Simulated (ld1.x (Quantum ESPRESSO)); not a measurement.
**A PAW potential for tin, from input to tests**

Task: generate the file, and judge it by its errors in other configurations, its logarithmic derivatives, its ghosts and its cutoff.

Program: ld1.x (Quantum ESPRESSO) 7.5. Reference atom: PBE, scalar-relativistic, spherical and spin-unpolarised. All values are calculated.

## 1. The atom and the settings

Typed settings, in words:

* element: tin (Sn, Z = 50)
* type: PAW
* frozen core: [Kr]
* valence charge: 14
* reference configuration: 4d10 5s2 5p2
* partial waves: 5s (bound): rcut 1.65, rcutus 2.05 bohr; 5s channel at -0.05 Ry: rcut 1.65, rcutus 2.05 bohr; 5p (bound): rcut 1.90, rcutus 3.70 bohr; 5p channel at 5.05 Ry: rcut 1.90, rcutus 3.70 bohr; 4d (bound): rcut 1.10, rcutus 1.35 bohr; 4d channel at -0.6 Ry: rcut 1.10, rcutus 1.35 bohr
* local potential: all-electron potential smoothed inside 2.15 bohr (lloc = -1)
* core correction: Bessel-smoothed model core inside 0.75 bohr
* augmentation charge: BESSEL, radius 1.05 bohr

The outer shells as boxes (Hund's rule for the drawing; the calculation is spin-unpolarised):

```
[Kr] core
4d [↑↓][↑↓][↑↓][↑↓][↑↓]
5s [↑↓]
5p [↑ ][↑ ][  ]
```

## 2. The generation run

Contents of Sn.in:

```
 &input
   title='Sn', zed=50., rel=1, dft='PBE', iswitch=3,
   config='[Kr] 4d10 5s2 5p2',
   nld=3, rlderiv=4.00, eminld=-4.0, emaxld=5.0, deld=0.02
 /
 &inputp
   pseudotype=3, lpaw=.true., tm=.true., lloc=-1, rcloc=2.15,
   nlcc=.true., new_core_ps=.true., rcore=0.75,
   which_augfun='BESSEL', rmatch_augfun=1.05,
   file_pseudopw='Sn.UPF', file_wfcaegen='ae.wfc', file_wfcncgen='nc.wfc', file_beta='beta', file_chi='chi', file_wfcusgen='us.wfc'
 /
6
5S  1  0   2.00   0.00  1.65  2.05  0.0
5S  1  0   0.00  -0.05  1.65  2.05  0.0
5P  2  1   2.00   0.00  1.90  3.70  0.0
5P  2  1   0.00   5.05  1.90  3.70  0.0
4D  3  2  10.00   0.00  1.10  1.35  0.0
4D  3  2   0.00  -0.60  1.10  1.35  0.0
 &test
   configts(1)='4d10 5s2 5p2'
 /
```

Launch:

```sh
$ ld1.x < Sn.in > Sn.out
```

What the program wrote to Sn.out (without the banner and most projector matrices):

```text
     Program LD1 v.7.5
     --------------------------- All-electron run ----------------------------

     Sn
     scalar relativistic calculation

     atomic number is 50.00
     dft =PBE   lsd =0 sic =0 latt =0  beta=0.20 tr2=1.0E-14
     Exchange-correlation= PBE
                           (   1   4   3   4   0   0   0)
     mesh =1243 r(mesh) = 100.78374 a.u. xmin = -7.00 dx = 0.01250
     1 Ry =  13.60569312 eV, c = 137.03599908

     n l     nl                  e(Ry)          e(Ha)          e(eV)
     1 0     1S 1( 2.00)     -2132.5094     -1066.2547    -29014.2686
     2 0     2S 1( 2.00)      -321.9321      -160.9660     -4380.1088
     2 1     2P 1( 6.00)      -288.9932      -144.4966     -3931.9523
     3 0     3S 1( 2.00)       -62.1247       -31.0624      -845.2497
     3 1     3P 1( 6.00)       -51.3616       -25.6808      -698.8107
     4 0     4S 1( 2.00)        -9.8437        -4.9218      -133.9301
     4 1     4P 1( 6.00)        -6.5928        -3.2964       -89.7001
     3 2     3D 1(10.00)       -34.7961       -17.3980      -473.4246
     4 2     4D 1(10.00)        -1.8991        -0.9496       -25.8391
     5 0     5S 1( 2.00)        -0.7753        -0.3877       -10.5488
     5 1     5P 1( 2.00)        -0.2715        -0.1358        -3.6941

     final scf error:  8.2E-15 reached in  31 iterations

     Etot =  -12354.410875 Ry,   -6177.205437 Ha, -168090.323077 eV

     Ekin =   12899.149735 Ry,    6449.574868 Ha,  175501.872843 eV
     Encl =  -29875.374000 Ry,  -14937.687000 Ha, -406475.170578 eV
     Eh   =    4951.344976 Ry,    2475.672488 Ha,   67366.480290 eV
     Exc  =    -329.531586 Ry,    -164.765793 Ha,   -4483.505633 eV

     normalization and overlap integrals

     s(1S/1S) =  1.000000  <r> =   0.0291  <r2> =    0.0011  r(max) =   0.0188
     s(2S/2S) =  1.000000  <r> =   0.1255  <r2> =    0.0186  r(max) =   0.1054
     s(2P/2P) =  1.000000  <r> =   0.1096  <r2> =    0.0147  r(max) =   0.0853
     s(3S/3S) =  1.000000  <r> =   0.3393  <r2> =    0.1317  r(max) =   0.3090
     s(3P/3P) =  1.000000  <r> =   0.3377  <r2> =    0.1323  r(max) =   0.3013
     s(4S/4S) =  1.000000  <r> =   0.8186  <r2> =    0.7582  r(max) =   0.7412
     s(4P/4P) =  1.000000  <r> =   0.8859  <r2> =    0.8969  r(max) =   0.7890
     s(3D/3D) =  1.000000  <r> =   0.3146  <r2> =    0.1175  r(max) =   0.2498
     s(4D/4D) =  1.000000  <r> =   1.0991  <r2> =    1.4383  r(max) =   0.8829
     s(5S/5S) =  1.000000  <r> =   2.3966  <r2> =    6.5684  r(max) =   2.0147
     s(5P/5P) =  1.000000  <r> =   3.2510  <r2> =   12.4120  r(max) =   2.5548

     ------------------------ End of All-electron run ------------------------

     --------------------- Generating PAW atomic setup --------------------

      Generating local potential from pseudized AE potential:
      Matching radius rcloc =   2.1500

      Local pseudo, rcloc= 2.145 Estimated cut-off energy=     5.37 Ry

      Computing core charge for nlcc:

       r > 0.75 : true rho core
      Core charge pseudized with two Bessel functions
      Integrated core pseudo-charge :  11.48
      Wfc-us  5S rcutus= 2.040  Estimated cut-off energy=    10.73 Ry
      Wfc-us  5S rcutus= 2.040  Estimated cut-off energy=    11.82 Ry
      Wfc-us  5P rcutus= 3.717  Estimated cut-off energy=     5.76 Ry
      Wfc-us  5P rcutus= 3.717  Estimated cut-off energy=    10.57 Ry
      Wfc-us  4D rcutus= 1.334  Estimated cut-off energy=    65.59 Ry
      Wfc-us  4D rcutus= 1.334  Estimated cut-off energy=    72.46 Ry

     Required augmentation: BESSEL   radius:    1.050000
     Suggested rho cutoff for augmentation:  89.75 Ry

     Estimated PAW energy = -441.783068 Ryd

     The PAW screened D coefficients
     1.11896     0.98881     0.00000     0.00000     0.00000     0.00000
     0.98881     0.87472     0.00000     0.00000     0.00000     0.00000
     0.00000     0.00000     0.37286     0.43206     0.00000     0.00000
     0.00000     0.00000     0.43206     0.55849     0.00000     0.00000
     0.00000     0.00000     0.00000     0.00000    -5.25584    -3.13519
     0.00000     0.00000     0.00000     0.00000    -3.13519    -1.88639

     The PAW descreened D coefficients (US)
     0.03308     0.01762     0.00000     0.00000     0.00000     0.00000
     0.01762     0.00621     0.00000     0.00000     0.00000     0.00000
     0.00000     0.00000    -0.42377     0.14490     0.00000     0.00000
     0.00000     0.00000     0.14490    -0.86222     0.00000     0.00000
     0.00000     0.00000     0.00000     0.00000    -4.40905    -2.55497
     0.00000     0.00000     0.00000     0.00000    -2.55497    -1.49604

     ------------------- End of pseudopotential generation -------------------

     [... the all-electron block is printed once more ...]


     Computing logarithmic derivative in   3.98185
     Computing logarithmic derivative in   3.98185
     Computing the partial wave expansion
     R is outside the sphere for l=    0 j= 0.00
     R is outside the sphere for l=    0 j= 0.00
     R is outside the sphere for l=    1 j= 0.00
     R is outside the sphere for l=    1 j= 0.00
     R is outside the sphere for l=    2 j= 0.00
     R is outside the sphere for l=    2 j= 0.00

     ---------------------- Testing the pseudopotential ----------------------

     Sn
     scalar relativistic calculation

     atomic number is 50.00   valence charge is 14.00
     dft = SLA  PW   PBX  PBC   lsd =0 sic =0 latt =0  beta=0.20 tr2=1.0E-14
     mesh =1243 r(mesh) = 100.78374 xmin = -7.00 dx = 0.01250

     n l     nl             e AE (Ry)        e PS (Ry)    De AE-PS (Ry)
     3 2     4D   1(10.00)       -1.89914       -1.89914        0.00000
     1 0     5S   1( 2.00)       -0.77532       -0.77533        0.00000
     2 1     5P   1( 2.00)       -0.27151       -0.27151        0.00000

     eps = 4.5E-18  iter =  4

     Etot =  -12354.410875 Ry,   -6177.205437 Ha, -168090.323077 eV
     Etotps =  -441.783076 Ry,    -220.891538 Ha,   -6010.764956 eV

     Ekin =     256.116741 Ry,     128.058371 Ha,    3484.645787 eV
     Encl =    -489.161374 Ry,    -244.580687 Ha,   -6655.379540 eV
     Ehrt =     120.793140 Ry,      60.396570 Ha,    1643.474399 eV
     Ecxc =    -329.531584 Ry,    -164.765792 Ha,   -4483.505602 eV
     (Ecc =     -23.385813 Ry,     -11.692907 Ha,    -318.180201 eV)

     ---------------------- End of pseudopotential test ----------------------
```

Run time: 2.6 s. Hardware: 1 thread of Neoverse-N1, shared host. (Generation and the later configuration tests together.)

All-electron and pseudo partial waves u(r) = r·R(r), from the program's wave files:

```csv
r (bohr),4d AE,4d PS,5s AE,5s PS
0.185,-0.5375,0.0324,0.1358,0.0704
0.370,-0.0759,0.2180,0.0468,0.1435
0.555,0.6159,0.5497,-0.3094,0.2214
0.740,0.9690,0.8646,-0.3110,0.3044
0.925,1.0315,1.0023,-0.0871,0.3911
1.110,0.9465,0.9482,0.1821,0.4781
1.295,0.8091,0.8092,0.4098,0.5606
1.480,0.6662,0.6662,0.5718,0.6326
1.665,0.5369,0.5369,0.6715,0.6884
1.850,0.4272,0.4272,0.7208,0.7228
2.035,0.3374,0.3374,0.7326,0.7326
2.220,0.2651,0.2651,0.7179,0.7179
2.405,0.2076,0.2076,0.6856,0.6856
2.590,0.1621,0.1621,0.6421,0.6421
2.775,0.1264,0.1264,0.5926,0.5926
2.960,0.0984,0.0984,0.5404,0.5404
3.145,0.0765,0.0765,0.4882,0.4882
3.330,0.0594,0.0594,0.4377,0.4377
3.515,0.0461,0.0461,0.3898,0.3898
3.700,0.0358,0.0358,0.3453,0.3453
3.885,0.0277,0.0277,0.3046,0.3046
4.070,0.0215,0.0215,0.2676,0.2676
4.255,0.0166,0.0166,0.2343,0.2343
4.440,0.0129,0.0129,0.2046,0.2046
4.625,0.0100,0.0100,0.1783,0.1783
4.810,0.0077,0.0077,0.1550,0.1550
```

(Continued in part 2 of 2.)
